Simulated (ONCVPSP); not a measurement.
# Pseudopotential generation for selenium: ONCV, PBE

Do these settings give a usable potential? It is generated, then checked for transferability, scattering, ghosts and hardness.

The numbers are computed with ONCVPSP 4.0.1.1 (patched build) (PBE, scalar-relativistic, spin-unpolarised reference atom).

15 further runs of the same task are left out: 5 that didn't finish, 10 set aside as unsound or not needed.

**1. The design**

Typed settings, in words:

- element: selenium (Se, Z = 34)
- type: optimised norm-conserving Vanderbilt (ONCV)
- frozen core: [Ne]
- valence charge: 24
- reference configuration: 3s2 3p6 3d10 4s2 4p4
- partial waves: 3s+4s: rc 1.05 bohr, ncon 3, nbas 7, qcut 10.7 1/bohr, 2 projectors; 3p+4p: rc 1.00 bohr, ncon 3, nbas 6, qcut 15.3 1/bohr, 3 projectors, debl 0.3 Ha; 3d: rc 0.85 bohr, ncon 4, nbas 9, qcut 20.1 1/bohr, 2 projectors, debl 3.4 Ha
- local potential: polynomial inside 0.65 bohr (lpopt 5, dvloc0 6 Ha)
- core correction: polynomial model core, fcfact 0.35

**2. Generation**

The input, Se.dat:

```
# ATOM AND REFERENCE CONFIGURATION
# atsym  z   nc   nv     iexc    psfile
  Se 34.00    3    5        4      upf
#
#   n    l    f
    1    0    2.00
    2    0    2.00
    2    1    6.00
    3    0    2.00
    3    1    6.00
    3    2   10.00
    4    0    2.00
    4    1    4.00
#
# PSEUDOPOTENTIAL AND OPTIMIZATION
# lmax
    2
#
#   l,   rc,      ep,       ncon, nbas, qcut
    0    1.05    0.00    3    7   10.70
    1    1.00    0.00    3    6   15.30
    2    0.85    0.00    4    9   20.10
#
# LOCAL POTENTIAL
# lloc, lpopt,  rc(5),   dvloc0
    4    5    0.65    6.00
#
# VANDERBILT-KLEINMAN-BYLANDER PROJECTORs
# l, nproj, debl
    0    2    2.50
    1    3    0.30
    2    2    3.40
#
# MODEL CORE CHARGE
# icmod, fcfact, rcfact
    1    0.35    0.00
#
# LOG DERIVATIVE ANALYSIS
# epsh1, epsh2, depsh
   -9.00    5.00    0.04
#
# OUTPUT GRID
# rlmax, drl
    6.00    0.01
#
# TEST CONFIGURATIONS
# ncnf
    4
# nvcnf
#   n    l    f
    5
    3    0    2.00
    3    1    6.00
    3    2   10.00
    4    0    2.00
    4    1    3.00
#
    5
    3    0    2.00
    3    1    6.00
    3    2   10.00
    4    0    2.00
    4    1    2.00
#
    5
    3    0    2.00
    3    1    6.00
    3    2   10.00
    4    0    2.00
    4    1    1.00
#
    5
    3    0    2.00
    3    1    6.00
    3    2   10.00
    4    0    0.00
    4    1    6.00
#
```

Started as:

```sh
oncvpsp.x < Se.dat > Se.out
```

Output in Se.out (without the consistency checks and plot data):

```text
ONCVPSP  (Optimized Norm-Conservinng Vanderbilt PSeudopotential)
scalar-relativistic version 4.0.1.1, modified

#   n    l    f        energy (Ha)
    1    0    2.00    -4.5955541E+02
    2    0    2.00    -5.9063462E+01
    2    1    6.00    -5.1949331E+01
    3    0    2.00    -7.8464607E+00
    3    1    6.00    -5.6219110E+00
    3    2   10.00    -1.9523039E+00
    4    0    2.00    -6.3530042E-01
    4    1    4.00    -2.3929200E-01

Reference configufation results
  iterations    24
  all-electron total energy (Ha)   -2.42996348D+03

Begin loop to  construct optimized pseudo wave functions
and semi-local pseudopoentials for all angular momenta

Calculating optimized projector #   1

 for l=   0

    Fraction of norm inside rc  0.972466
    Optimizing pswf for qcut=  10.68 a_B^-1,  ecut=  57.07 Ha
    Residual kinetic energy error=  4.60D-06 Ha

    Energy error per electron        Cutoff
         Ha          eV             Ha
         0.01000     0.27211       19.88
         0.00100     0.02721       25.36
         0.00010     0.00272       43.99
         0.00001     0.00027       53.08

Calculating optimized projector #   2

 for l=   0

    Fraction of norm inside rc  0.095050
    Optimizing pswf for qcut=  10.68 a_B^-1,  ecut=  57.07 Ha
    Residual kinetic energy error=  1.63D-05 Ha

    Energy error per electron        Cutoff
         Ha          eV             Ha
         0.01000     0.27211       16.97
         0.00100     0.02721       35.69
         0.00010     0.00272       49.10
         0.00001     0.00027       68.80

   Wellstate for l =  1  n =  5
     eigenvalue =   0.0607
     asymptotic potential =   0.5607
     half-point radius = 17.8307

Calculating optimized projector #   1

 for l=   1

    Fraction of norm inside rc  0.943632
    Optimizing pswf for qcut=  15.29 a_B^-1,  ecut= 116.90 Ha
    Residual kinetic energy error=  7.77D-09 Ha

    Energy error per electron        Cutoff
         Ha          eV             Ha
         0.01000     0.27211       57.06
         0.00100     0.02721       71.22
         0.00010     0.00272       83.42
         0.00001     0.00027       93.61

Calculating optimized projector #   2

 for l=   1

    Fraction of norm inside rc  0.040086
    Optimizing pswf for qcut=  15.29 a_B^-1,  ecut= 116.90 Ha
    Residual kinetic energy error=  2.02D-09 Ha

    Energy error per electron        Cutoff
         Ha          eV             Ha
         0.01000     0.27211       42.16
         0.00100     0.02721       58.46
         0.00010     0.00272       73.08
         0.00001     0.00027       85.72

Calculating optimized projector #   3

 for l=   1

    Fraction of norm inside rc  0.004692
    Optimizing pswf for qcut=  15.29 a_B^-1,  ecut= 116.90 Ha
    Residual kinetic energy error=  2.53D-10 Ha

    Energy error per electron        Cutoff
         Ha          eV             Ha
         0.01000     0.27211       25.74
         0.00100     0.02721       43.45
         0.00010     0.00272       59.66
         0.00001     0.00027       74.11

   Wellstate for l =  2  n =  5
     eigenvalue =   1.4477
     asymptotic potential =   1.9477
     half-point radius =  3.8280

Calculating optimized projector #   1

 for l=   2

    Fraction of norm inside rc  0.797562
    Optimizing pswf for qcut=  20.10 a_B^-1,  ecut= 201.97 Ha
    Residual kinetic energy error=  5.75D-07 Ha

    Energy error per electron        Cutoff
         Ha          eV             Ha
         0.01000     0.27211      131.25
         0.00100     0.02721      153.77
         0.00010     0.00272      171.69
         0.00001     0.00027      185.47

Calculating optimized projector #   2

 for l=   2

    Fraction of norm inside rc  0.027106
    Optimizing pswf for qcut=  20.10 a_B^-1,  ecut= 201.97 Ha
    Residual kinetic energy error=  1.87D-07 Ha

    Energy error per electron        Cutoff
         Ha          eV             Ha
         0.01000     0.27211      104.55
         0.00100     0.02721      134.75
         0.00010     0.00272      158.65
         0.00001     0.00027      177.30

Construct Vanderbilt / Kleinmman-Bylander projectors

B matrix Hermiticity error, ll=   0
   1   2    1.6692E-03

  Orthonormal projector coefficients  1.7238E+01  2.9062E+00

B matrix Hermiticity error, ll=   1
   1   2    8.8904E-04
   1   3   -3.1801E-04
   2   3    4.7400E-06

  Orthonormal projector coefficients  7.9536E+00  6.8871E-01 -3.5554E-01

B matrix Hermiticity error, ll=   2
   1   2   -4.6200E-04

  Orthonormal projector coefficients -2.4956E+01 -6.6865E+00

Model core correction analysis
  based on d2Exc/dn_idn_j

d2excae - all-electron derivatives

   -4.931225D-02   -4.635810D-02   -3.815637D-02   -2.643901D-03
   -1.499353D-03
   -4.639695D-02   -4.531513D-02   -3.764014D-02   -2.558771D-03
   -1.498592D-03
   -3.832846D-02   -3.779237D-02   -3.743868D-02   -2.377562D-03
   -1.309228D-03
   -3.260939D-03   -3.295324D-03   -3.222099D-03   -5.650664D-04
   -1.962790D-04
   -1.790052D-03   -1.849676D-03   -1.725207D-03   -2.613377D-04
   -1.094080D-04

d2excps - pseudofunction derivatives with no core correction

   -6.175714D-02   -4.675752D-02   -4.207000D-02   -4.437421D-03
   -1.826347D-03
   -4.679754D-02   -4.555652D-02   -4.225139D-02   -2.599797D-03
   -1.549358D-03
   -4.224273D-02   -4.240344D-02   -4.028144D-02   -2.514693D-03
   -1.526606D-03
   -5.054583D-03   -3.336219D-03   -3.359197D-03   -7.625660D-04
   -2.174975D-04
   -2.117063D-03   -1.900361D-03   -1.942552D-03   -2.825774D-04
   -1.152726D-04

rms 2nd derivative error    3.119786E-03

Polynomial model core charge

d2excps - pseudofunction derivatives with core correction

   -4.359075D-02   -4.248974D-02   -3.983631D-02   -2.437591D-03
   -1.494325D-03
   -4.252838D-02   -4.385994D-02   -4.109254D-02   -2.134101D-03
   -1.411692D-03
   -4.000802D-02   -4.124458D-02   -3.934375D-02   -2.272223D-03
   -1.431211D-03
   -3.054465D-03   -2.870507D-03   -3.116716D-03   -5.432254D-04
   -1.820623D-04
   -1.784928D-03   -1.762688D-03   -1.847151D-03   -2.471414D-04
   -1.047332D-04

rms 2nd derivative error    1.984001E-03

Pseudoatom total energy -371.814497

Diagnostic tests using Vanderbilt-Kleinman-Bylander pseudopotentials
  1 or more projectors used as specified by nproj input data

   l    rcore       rmatch      e in        delta e   norm test  slope test

   0   1.0546711   1.0866932  -7.8464607   0.0000361   1.0003827   1.0003423
   0   1.0546711   1.0866932  -0.6353004   0.0000310   1.0000848   1.0000362

   1   1.0053869   1.0359126  -5.6219110  -0.0000309   1.0003318   1.0003309
   1   1.0053869   1.0359126  -0.2392920   0.0000282   1.0001209   1.0000938
   1   1.0053869   1.0359126   0.0607080   0.0001675   1.0004965   1.0004965

   2   0.8503344   0.8761524  -1.9523039  -0.0000517   1.0002721   1.0003145
   2   0.8503344   0.8761524   1.4476961   0.0000025   1.0005756   1.0005756

 Testing for bound ghosts
   n   l    E NL Schr. Eq   E Basis Diag.   E Cutoff

   1   0       -7.846425       -7.846418    171.49
   2   0       -0.635269       -0.545946    171.49

   2   1       -5.621942       -5.621923    221.74
   3   1       -0.239264        0.013579    221.74

   3   2       -1.952356       -1.949977    613.44

 Testing for highly-localized positive-energy ghosts
       l    <radius>/rc     E Basis Diag.   E Cutoff

Test configuration 0

   n   l     f        eae           eps        diff
   1   0  2.0000 -459.55540933
   2   0  2.0000  -59.06346228
   2   1  6.0000  -51.94933099
   3   0  2.0000   -7.84646070   -7.84642460    3.61D-05
   3   1  6.0000   -5.62191104   -5.62194196   -3.09D-05
   3   2 10.0000   -1.95230395   -1.95235569   -5.17D-05
   4   0  2.0000   -0.63530042   -0.63526946    3.10D-05
   4   1  4.0000   -0.23929200   -0.23926380    2.82D-05

    Total energies and differences
      AE_ref= -2.42996348D+03  AE_tst= -2.42996348D+03  dif=  0.00D+00
      PS_ref= -3.71814497D+02  PS_tst= -3.71814497D+02  dif= -3.98D-13
      PSP excitation error=  3.98D-13

Test configuration 1

   n   l     f        eae           eps        diff
   1   0  2.0000 -459.94626711
   2   0  2.0000  -59.45124352
   2   1  6.0000  -52.33751397
   3   0  2.0000   -8.23244357   -8.23237997    6.36D-05
   3   1  6.0000   -6.00783338   -6.00778168    5.17D-05
   3   2 10.0000   -2.33760164   -2.33763037   -2.87D-05
   4   0  2.0000   -0.98705246   -0.98700680    4.57D-05
   4   1  3.0000   -0.56618812   -0.56614286    4.53D-05

    Total energies and differences
      AE_ref= -2.42996348D+03  AE_tst= -2.42956493D+03  dif=  3.99D-01
      PS_ref= -3.71814497D+02  PS_tst= -3.71415921D+02  dif=  3.99D-01
      PSP excitation error= -2.66D-05

Test configuration 2

   n   l     f        eae           eps        diff
   1   0  2.0000 -460.40626776
   2   0  2.0000  -59.90500246
   2   1  6.0000  -52.79205652
   3   0  2.0000   -8.68249154   -8.68251729   -2.57D-05
   3   1  6.0000   -6.45771085   -6.45754553    1.65D-04
   3   2 10.0000   -2.78616712   -2.78618817   -2.10D-05
   4   0  2.0000   -1.38307407   -1.38301918    5.49D-05
   4   1  2.0000   -0.93578866   -0.93571989    6.88D-05

    Total energies and differences
      AE_ref= -2.42996348D+03  AE_tst= -2.42881713D+03  dif=  1.15D+00
      PS_ref= -3.71814497D+02  PS_tst= -3.70668067D+02  dif=  1.15D+00
      PSP excitation error= -8.69D-05

Test configuration 3

   n   l     f        eae           eps        diff
   1   0  2.0000 -460.92534538
   2   0  2.0000  -60.41417354
   2   1  6.0000  -53.30244946
   3   0  2.0000   -9.18567668   -9.18594259   -2.66D-04
   3   1  6.0000   -6.96057891   -6.96026536    3.14D-04
   3   2 10.0000   -3.28692252   -3.28695210   -2.96D-05
   4   0  2.0000   -1.81255605   -1.81249897    5.71D-05
   4   1  1.0000   -1.33821102   -1.33810676    1.04D-04

    Total energies and differences
      AE_ref= -2.42996348D+03  AE_tst= -2.42768273D+03  dif=  2.28D+00
      PS_ref= -3.71814497D+02  PS_tst= -3.69533573D+02  dif=  2.28D+00
      PSP excitation error= -1.78D-04

Test configuration 4

   n   l     f        eae           eps        diff
   1   0  2.0000 -459.67448254
   2   0  2.0000  -59.17923187
   2   1  6.0000  -52.06468695
   3   0  2.0000   -7.96410373   -7.96695803   -2.85D-03
   3   1  6.0000   -5.73894412   -5.73997419   -1.03D-03
   3   2 10.0000   -2.06668231   -2.06761438   -9.32D-04
   4   1  6.0000   -0.28319086   -0.28317505    1.58D-05

    Total energies and differences
      AE_ref= -2.42996348D+03  AE_tst= -2.42915630D+03  dif=  8.07D-01
      PS_ref= -3.71814497D+02  PS_tst= -3.71007091D+02  dif=  8.07D-01
      PSP excitation error= -2.34D-04
```

Run time: 6.6 s. Hardware: 1 thread of Neoverse-N1, shared host.

Partial waves on a coarse radial grid (AE all-electron, PS pseudo):

```
r (bohr)    3p AE   3p PS
   0.053  -0.5063  0.0443
   0.105  -0.7559  0.1667
   0.158  -0.5131  0.3545
   0.210  -0.0431  0.5754
   0.262   0.4488  0.8048
   0.315   0.8634  1.0198
   0.368   1.1555  1.1941
   0.420   1.3271  1.3128
   0.473   1.4033  1.3753
   0.525   1.4055  1.3824
   0.578   1.3571  1.3439
   0.630   1.2773  1.2721
   0.683   1.1772  1.1767
   0.735   1.0704  1.0715
   0.788   0.9601  0.9611
   0.840   0.8548  0.8554
   0.893   0.7535  0.7536
   0.945   0.6616  0.6615
   0.998   0.5764  0.5762
   1.050   0.5013  0.5011
   1.102   0.4344  0.4342
   1.155   0.3741  0.3740
   1.208   0.3214  0.3213
   1.260   0.2763  0.2762
   1.313   0.2363  0.2362
   1.365   0.2023  0.2022
```

Densities times 4π (e/bohr³); a dash where the program caps the true core:

```
r (bohr)  pseudo valence  true core  model core
   0.053           49.72          –        1378
   0.158           96.43          –       941.8
   0.262           178.9      250.2       243.3
   0.368           202.9      26.67       26.67
   0.473           150.9      2.615       2.615
   0.578           88.48     0.2511      0.2511
   0.683           47.63    0.02389     0.02389
   0.788           25.37   0.002284    0.002284
   0.893           13.79  0.0002212   0.0002212
   0.998           7.927  2.153e-05   2.153e-05
   1.102               5  2.199e-06   2.199e-06
   1.208           3.454  2.155e-07   2.155e-07
   1.313           2.604          0           0
```

**3. The configuration tests of the same run**

Excitation and ionisation energies from 3s2 3p6 3d10 4s2 4p4, with the error of the potential.

```tsv
valence configuration	charge	ΔE all-electron (eV)	error AE − PS (meV)
3s2 3p6 3d10 4s2 4p3	+1	10.845	-0.7
3s2 3p6 3d10 4s2 4p2	+2	31.194	-2.4
3s2 3p6 3d10 4s2 4p1	+3	62.062	-4.8
3s2 3p6 3d10 4s0 4p6	0	21.964	-6.4
```

**4. Does it scatter like the atom?**

Taken from the files of the generation run. The phase is arctan(r·R′/R) of the radial function R, unwrapped, with energies in Ha. A pole is an energy at which the radial function vanishes at the test radius. The pseudo phase is shifted by a multiple of π to meet the all-electron one at the reference energy. Levels narrower than the energy grid can be missing from the poles. The last column is the largest difference on the grid between −0.5 and +0.5 Ha.

```tsv
channel	radius (bohr)	reference (Ha)	poles AE	poles PS	window around the reference with phases within 0.05 rad (Ha)	largest difference near zero (rad)
s	1.07	-0.64	-7.25	-7.25	the whole range	0.000
p	1.02	-0.24	-4.64	-4.64	the whole range	0.000
d	0.86	-1.95	0.31	0.31	the whole range	0.000
```

Phases (rad) along the scan:

```
E (Ha)    s AE    s PS    p AE    p PS
 -8.96   0.455   0.455   1.054   1.054
 -8.24  -0.987  -0.987   0.923   0.924
 -7.52  -1.494  -1.494   0.638   0.638
 -6.80  -1.653  -1.653  -0.119  -0.119
 -6.08  -1.739  -1.739  -1.033  -1.033
 -5.36  -1.801  -1.801  -1.406  -1.406
 -4.64  -1.856  -1.856  -1.571  -1.571
 -3.92  -1.912  -1.912  -1.670  -1.670
 -3.20  -1.976  -1.976  -1.742  -1.742
 -2.48  -2.055  -2.055  -1.806  -1.805
 -1.76  -2.158  -2.159  -1.868  -1.868
 -1.04  -2.305  -2.305  -1.936  -1.936
 -0.32  -2.522  -2.522  -2.017  -2.017
  0.40  -2.844  -2.844  -2.122  -2.122
  1.12  -3.260  -3.261  -2.267  -2.266
  1.84  -3.661  -3.663  -2.479  -2.478
  2.56  -3.956  -3.959  -2.791  -2.791
  3.28  -4.153  -4.156  -3.200  -3.200
  4.00  -4.284  -4.288  -3.605  -3.605
  4.72  -4.377  -4.381  -3.910  -3.910
```

**5. Convergence and ghost test**

Read off the output, the cutoffs (Ha) at which the residual kinetic energy of the hardest occupied pseudo-wave falls to 1 and 0.1 mHa per electron: 154 Ha and 172 Ha.

The program's own ghost test: no bound ghost flagged; no localised positive-energy state flagged.

Cutoff (Ha) at which the first wave of each channel reaches a given error (Ha per electron):

```
  error     s     p      d
1.0e-02  19.9  57.1  131.2
3.2e-03  22.3  64.4  143.2
1.0e-03  25.4  71.2  153.8
3.2e-04  37.2  77.6  163.9
1.0e-04  44.0  83.4  171.7
3.2e-05  48.8  88.7  179.1
1.0e-05  53.1  93.6  185.5
```

**6. Summary of results**

```
                                                quantity                               value
  cutoffs for 1 and 0.1 mHa per electron, occupied waves                   154 Ha and 172 Ha
                                            bound ghosts                          none found
                                          GHOST(+) flags                  none at low energy
                            largest test error (AE − PS)  -6.4 meV, for 3s2 3p6 3d10 4s0 4p6
largest phase difference near zero energy, channels read                           0.000 rad
 rms error of d²Exc/dn², without and with the model core                   3.12 and 1.98 mHa
```

In words: By total energies transferability is good: the largest error is 6.4 meV on 22.0 eV, for 3s2 3p6 3d10 4s0 4p6. It counts as very hard, with 154 Ha needed at the looser tolerance. At the looser tolerance the 3d wave is the slowest; 3p needs 71 Ha. No bound ghost shows below the valence levels. Near zero energy the phases of the channels with partial waves agree within 0.001 rad. These are tests on the free atom; a crystal test is still owed.
